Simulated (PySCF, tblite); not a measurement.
# C3H6BClO2: geometry, infrared bands and NMR shifts

What infrared bands and NMR shifts should C3H6BClO2 (`CB(Cl)OCC=O`) show?

Computed with tblite 0.8.0 and PySCF 2.14.0, with density-fitted response routines of our own, on a single molecule in the gas phase. Atoms are numbered from 0 throughout.

## 1. The molecule as given

13 atoms, charge 0, multiplicity 1; geometry from: force field or distance geometry start.

Bonds of the start (Å): C0–B1 1.58, B1–Cl2 1.83, B1–O3 1.47, O3–C4 1.39, C4–C5 1.51, C5–O6 1.22, C0–H7 1.13, C0–H8 1.11, C0–H9 1.12, C4–H10 1.12, C4–H11 1.11, C5–H12 1.11.

## 2. Relaxing the molecule with GFN2-xTB

What the job is given:

```
{"job": {"kind": "relax", "xc": "GFN2-xTB", "basis": "xTB"}, "charge": 0, "multiplicity": 1}
C     -2.243600    -0.572000    -0.225700
B     -1.046200     0.359300    -0.672000
Cl    -1.104900     2.138100    -0.227500
O      0.289600    -0.177100    -0.949800
C      1.168700     0.343100    -0.000900
C      2.496200    -0.263600    -0.376500
O      2.615000    -1.033900    -1.319900
H     -2.621400    -0.224200     0.777800
H     -1.956700    -1.641200    -0.108200
H     -3.105400    -0.443400    -0.924200
H      1.294600     1.451600    -0.112600
H      0.836900     0.052900     1.016700
H      3.372900     0.010900     0.244000
```

Command:

```bash
> OMP_NUM_THREADS=1 python probes_run.py task.json out
```

This one command runs all jobs of the session in turn.

Log:

```text
step      E/eV     max force
  0    -636.71660    3.890
  1    -637.00413    3.065
  2    -637.11375    2.595
  3    -637.19875    0.753
  4    -637.24999    0.572
  5    -637.29268    0.572
  6    -637.33296    0.645
  7    -637.39305    0.767
  8    -637.44079    0.578
  9    -637.47671    0.500
 10    -637.50859    0.466
 11    -637.53551    0.462
 12    -637.56085    0.485
 13    -637.58307    0.512
 14    -637.59980    0.425
 15    -637.61480    0.426
 16    -637.63954    0.627
 17    -637.67631    0.845
 18    -637.70998    0.780
 19    -637.73804    0.506
 20    -637.75858    0.342
 21    -637.77342    0.377
 22    -637.79128    0.434
 23    -637.80599    0.325
 24    -637.81539    0.224
 25    -637.82112    0.350
 26    -637.83059    0.341
 27    -637.84026    0.191
 28    -637.84599    0.134
 29    -637.84866    0.128
 30    -637.85064    0.137
 31    -637.85258    0.126
 32    -637.85453    0.101
 33    -637.85614    0.109
 34    -637.85762    0.095
 35    -637.85913    0.090
 36    -637.86101    0.118
 37    -637.86312    0.132
 38    -637.86541    0.142
 39    -637.86796    0.147
 40    -637.87092    0.124
 41    -637.87397    0.147
 42    -637.87686    0.147
 43    -637.87971    0.132
 44    -637.88259    0.124
 45    -637.88484    0.121
 46    -637.88604    0.140
 47    -637.88666    0.173
 48    -637.88751    0.074
 49    -637.88829    0.055
 50    -637.88908    0.060
 51    -637.88974    0.078
 52    -637.89019    0.074
 53    -637.89046    0.053
 54    -637.89070    0.027
 55    -637.89084    0.030
 56    -637.89096    0.026
 57    -637.89107    0.029
 58    -637.89122    0.037
 59    -637.89142    0.042
 60    -637.89168    0.040
 61    -637.89199    0.046
 62    -637.89244    0.062
 63    -637.89314    0.075
 64    -637.89421    0.102
 65    -637.89555    0.097
 66    -637.89684    0.085
 67    -637.89788    0.090
 68    -637.89877    0.092
 69    -637.89985    0.100
 70    -637.90112    0.119
 71    -637.90258    0.104
 72    -637.90320    0.145
 73    -637.90525    0.112
 74    -637.90664    0.104
 75    -637.91016    0.255
 76    -637.91205    0.238
 77    -637.91466    0.155
 78    -637.91466    0.131
 79    -637.91612    0.090
 80    -637.91681    0.115
 81    -637.91798    0.081
 82    -637.92078    0.141
 83    -637.92193    0.106
 84    -637.92364    0.142
 85    -637.92570    0.222
 86    -637.92816    0.098
 87    -637.92888    0.184
 88    -637.93028    0.116
 89    -637.93132    0.082
 90    -637.93240    0.078
 91    -637.93324    0.084
 92    -637.93374    0.051
 93    -637.93422    0.061
 94    -637.93467    0.067
 95    -637.93510    0.064
 96    -637.93537    0.053
 97    -637.93554    0.043
 98    -637.93571    0.033
 99    -637.93591    0.037
100    -637.93617    0.049
101    -637.93644    0.074
102    -637.93672    0.079
103    -637.93712    0.086
104    -637.93776    0.080
105    -637.93860    0.091
106    -637.93926    0.073
107    -637.93963    0.068
108    -637.93986    0.046
109    -637.94002    0.028
110    -637.94012    0.020
111    -637.94016    0.013
112    -637.94019    0.012
113    -637.94021    0.010
114    -637.94022    0.010
```

Along the way: (not every step is listed)

```csv
step,energy from step 0 (eV),largest force (eV/Å)
0,0.0000,3.8901
1,-0.2875,3.0652
2,-0.3972,2.5954
3,-0.4822,0.7534
4,-0.5334,0.5717
5,-0.5761,0.5717
6,-0.6164,0.6450
7,-0.6765,0.7667
8,-0.7242,0.5775
18,-0.9934,0.7804
28,-1.1294,0.1341
38,-1.1488,0.1421
48,-1.1709,0.0744
58,-1.1746,0.0371
68,-1.1822,0.0922
78,-1.1981,0.1307
88,-1.2137,0.1164
98,-1.2191,0.0326
108,-1.2233,0.0463
109,-1.2234,0.0284
110,-1.2235,0.0204
111,-1.2236,0.0129
112,-1.2236,0.0122
113,-1.2236,0.0099
114,-1.2236,0.0097
```

Distances of close pairs at the start and the end, largest changes first:

```csv
bond,before (Å),after (Å),change (Å)
B1–O3,1.466,1.333,-0.133
B1–Cl2,1.834,1.755,-0.079
C0–H7,1.127,1.089,-0.039
C0–H9,1.117,1.086,-0.031
C5–O6,1.224,1.193,-0.030
C0–H8,1.113,1.086,-0.027
C4–H10,1.121,1.099,-0.022
C4–H11,1.109,1.095,-0.014
```

The final coordinates are the input of the step that follows.

## 3. Infrared spectrum with GFN2-xTB

What the job is given:

```
{"job": {"kind": "ir", "xc": "GFN2-xTB", "basis": "xTB"}, "charge": 0, "multiplicity": 1}
C     -2.279178    -0.586961    -0.368642
B     -0.898723     0.186576    -0.345102
Cl    -0.662530     1.613287    -1.339538
O      0.057582    -0.203501     0.497134
C      1.348853     0.342372     0.549302
C      2.174138    -0.056960    -0.655160
O      1.771377    -0.701490    -1.575152
H     -2.957651    -0.172016     0.374662
H     -2.144671    -1.636945    -0.126891
H     -2.779404    -0.515256    -1.330135
H      1.318383     1.440841     0.582785
H      1.833694    -0.028841     1.458772
H      3.213742     0.319381    -0.601010
```

Log:

```text
mode    cm-1     km/mol
  1     -47.0      0.30
  2      53.5      1.38
  3      79.8      5.11
  4     130.5     13.50
  5     210.2      5.73
  6     250.5      1.28
  7     262.0      4.91
  8     408.7      9.10
  9     435.2      9.80
 10     525.0     10.55
 11     698.2     13.63
 12     743.0     39.38
 13     834.4     22.30
 14     866.6     50.52
 15     909.5     32.45
 16     991.1    180.88
 17    1015.9     53.20
 18    1072.1      7.43
 19    1182.1     11.51
 20    1263.1     62.63
 21    1300.2    305.09
 22    1346.5     23.76
 23    1386.1     38.54
 24    1398.1     49.26
 25    1474.5      1.14
 26    1476.0      5.44
 27    1805.0    219.03
 28    2770.3    119.04
 29    2881.4     10.37
 30    2935.6     11.13
 31    3020.7      7.97
 32    3054.6     15.94
 33    3058.0      8.66
```

The strongest bands and the atoms that carry them (share of the mass-weighted mode):

```csv
cm⁻¹,km/mol,atoms
867,50.5,"H7 41 %, C0 18 %, B1 17 %, H8 13 %"
991,180.9,"B1 37 %, H8 16 %, C0 13 %"
1016,53.2,"C5 23 %, H12 19 %, C4 16 %, B1 12 %"
1263,62.6,"H10 30 %, C4 27 %, H11 25 %"
1300,305.1,"B1 42 %, O3 32 %, H11 12 %"
1398,49.3,"H11 45 %, H10 44 %"
1805,219.0,"C5 59 %, O6 40 %"
2770,119.0,H12 94 %
```

## 4. NMR shieldings: PBE0/pcSseg-1

The job, as its differences from that of step 3:

```diff
@@ -1,2 +1,2 @@
-{"job": {"kind": "ir", "xc": "GFN2-xTB", "basis": "xTB"}, "charge": 0, "multiplicity": 1}
+{"job": {"kind": "nmr", "xc": "PBE0", "basis": "pcSseg-1"}, "charge": 0, "multiplicity": 1}
 C     -2.279178    -0.586961    -0.368642
```

Level: GIAO PBE0/pcSseg-1 NMR shielding, non-relativistic, gas phase.

Log:

```text
coarse grid: 11864 points
cycle   1  E = -752.7425672441  dE =  1.017e+00  |g| = 9.354e-01  |ddm| = 3.130e+00
cycle   2  E = -752.2588821751  dE =  4.837e-01  |g| = 1.842e+00  |ddm| = 2.362e+00
cycle   3  E = -752.9071598530  dE = -6.483e-01  |g| = 1.995e-01  |ddm| = 1.832e+00
cycle   4  E = -752.9140983486  dE = -6.938e-03  |g| = 8.760e-02  |ddm| = 1.853e-01
cycle   5  E = -752.9152910310  dE = -1.193e-03  |g| = 2.890e-02  |ddm| = 7.040e-02
cycle   6  E = -752.9154497191  dE = -1.587e-04  |g| = 5.477e-03  |ddm| = 2.299e-02
cycle   7  E = -752.9154556504  dE = -5.931e-06  |g| = 1.382e-03  |ddm| = 4.991e-03
final grid: 111232 points
cycle   8  E = -752.9751819869  dE = -1.766e-05  |g| = 1.440e-02  |ddm| = 2.180e-02
cycle   9  E = -752.9750979923  dE =  8.399e-05  |g| = 2.589e-02  |ddm| = 2.440e-02
cycle  10  E = -752.9752185386  dE = -1.205e-04  |g| = 2.778e-03  |ddm| = 1.734e-02
cycle  11  E = -752.9752200762  dE = -1.538e-06  |g| = 4.645e-04  |ddm| = 2.126e-03
cycle  12  E = -752.9752201074  dE = -3.127e-08  |g| = 1.807e-04  |ddm| = 4.222e-04
cycle  13  E = -752.9752201137  dE = -6.223e-09  |g| = 2.803e-05  |ddm| = 1.465e-04
cycle  14  E = -752.9752201138  dE = -1.560e-10  |g| = 9.440e-06  |ddm| = 3.510e-05
converged SCF energy = -752.9752201138

GIAO shielding tensors (ppm)
atom      isotropic    diamagn.    paramagn.     s11        s22        s33       span
  0 C      180.025     253.185     -73.160    169.364    173.209    197.502     28.137
  1 B       59.098     194.200    -135.102     30.257     61.875     85.162     54.905
  2 Cl     800.152    1150.366    -350.214    541.391    895.767    963.298    421.907
  3 O      175.797     396.394    -220.598     11.813    201.445    314.133    302.320
  4 C      108.428     249.122    -140.694     80.763     93.042    151.479     70.717
  5 C      -12.275     248.240    -260.515   -112.224    -18.617     94.017    206.241
  6 O     -347.095     402.076    -749.171   -983.877   -462.633    405.226   1389.103
  7 H       31.002      29.598       1.404     27.620     28.183     37.203      9.583
  8 H       30.980      31.259      -0.279     26.658     28.891     37.393     10.735
  9 H       30.930      29.768       1.162     26.550     29.970     36.270      9.720
 10 H       26.536      30.391      -3.855     22.136     26.170     31.302      9.166
 11 H       26.833      29.094      -2.261     22.706     26.036     31.759      9.053
 12 H       21.948      25.909      -3.961     19.772     21.169     24.903      5.132
```

It took 49 s on 1 thread of Intel Xeon at 2.50GHz, shared host; peak memory 0.72 GiB.

The references, computed at this level on geometries of the same kind, shield at (ppm): 1H TMS 31.72, 13C TMS 186.9, 17O H2O 336.1, 11B BF3·OEt2 100.1, 35Cl HCl 950. Their shielding less the atom's gives the shift. The references are single molecules in the gas phase, so shifts against H2O, NH3, PH3, H3PO4 or CFCl3 are not on the usual liquid scales and can be off by tens of ppm. Atoms listed in one row are averaged.

```csv
atoms,environment,σ (ppm),δ (ppm),δ scaled to CDCl3
C5,aldehyde carbonyl carbon,-12.3,199.2,192.5
C4,"sp3 CH2 bonded to O, α to a carbonyl",108.4,78.5,74.7
C0,methyl carbon bonded to B,180.0,6.9,4.8
H12,hydrogen on an aldehyde carbonyl carbon,21.95,9.77,9.32
"H10, H11","hydrogen on an sp3 CH2 bonded to O, α to a carbonyl",26.68,5.03,4.85
"H7, H8, H9",hydrogen on a methyl carbon bonded to B,30.97,0.75,0.81
B1,"boron bonded to C, Cl, O",59.1,41.0,–
Cl2,chlorine bonded to B,800,150,–
O6,aldehyde oxygen,-347.1,683.2,–
O3,"oxygen bonded to C, B",175.8,160.3,–
```

The scaled column applies a straight-line fit of computed shieldings to shifts measured in CDCl3, with any fitted terms for Cl, Br or S neighbours (root-mean-square error 0.16 ppm for H, 1.9 ppm for C).

The run also stored atomic charges by several schemes (e):

```csv
atoms,Mulliken,IAO,Hirshfeld,ESP fit
C0,-0.51,-0.59,-0.20,-0.78
B1,0.52,0.35,0.22,0.62
Cl2,-0.26,-0.12,-0.09,-0.23
O3,-0.45,-0.36,-0.16,-0.39
C4,0.02,-0.11,0.00,0.05
C5,0.20,0.26,0.13,0.42
O6,-0.33,-0.36,-0.20,-0.41
```

Mayer bond orders: C0–B1 1.05, B1–Cl2 1.04, B1–O3 1.23, O3–C4 0.89, C4–C5 0.96, C5–O6 2.04.

## 5. Results

| quantity | value |
| --- | --- |
| strongest single infrared mode (GFN2-xTB) | 1300 cm⁻¹, 305 km/mol |
| zero-point energy (GFN2-xTB) | 57.0 kcal/mol |
| 13C shifts against TMS (PBE0/pcSseg-1) | 199.2, 78.5, 6.9 ppm |
| 1H shifts against TMS (PBE0/pcSseg-1, means over atoms taken as alike) | 9.77, 5.03, 0.75 ppm |
| 11B shifts against BF3·OEt2 (PBE0/pcSseg-1) | 41.0 ppm |
| 35Cl shifts against HCl (PBE0/pcSseg-1) | 150 ppm |
| 17O shifts against H2O (PBE0/pcSseg-1) | 683.2, 160.3 ppm |

**Reading.** The optimisation took 114 steps and gained 1.224 eV; among the close pairs (by a distance rule), B1–O3 changed most, from 1.466 to 1.333 Å. The lowest mode is imaginary (47i cm⁻¹), so the xTB geometry is not a minimum. The strongest single mode, at 1300 cm⁻¹, moves mainly B1 and O3. Unscaled tight-binding wavenumbers are off by several per cent, some by more. Its intensities can rank the bands wrongly. C5 (aldehyde carbonyl carbon) lies farthest downfield among carbon, at 199.2 ppm; the double bond to the heteroatom, with no lone-pair donor beside it, deshields it most. H12 (hydrogen on an aldehyde carbonyl carbon) lies farthest downfield among hydrogen, at 9.77 ppm; deshielded by the polar, anisotropic C=O bond. At PBE0/pcSseg-1: The largest span, 1389 ppm, is at O6, where the paramagnetic term is -749 ppm.
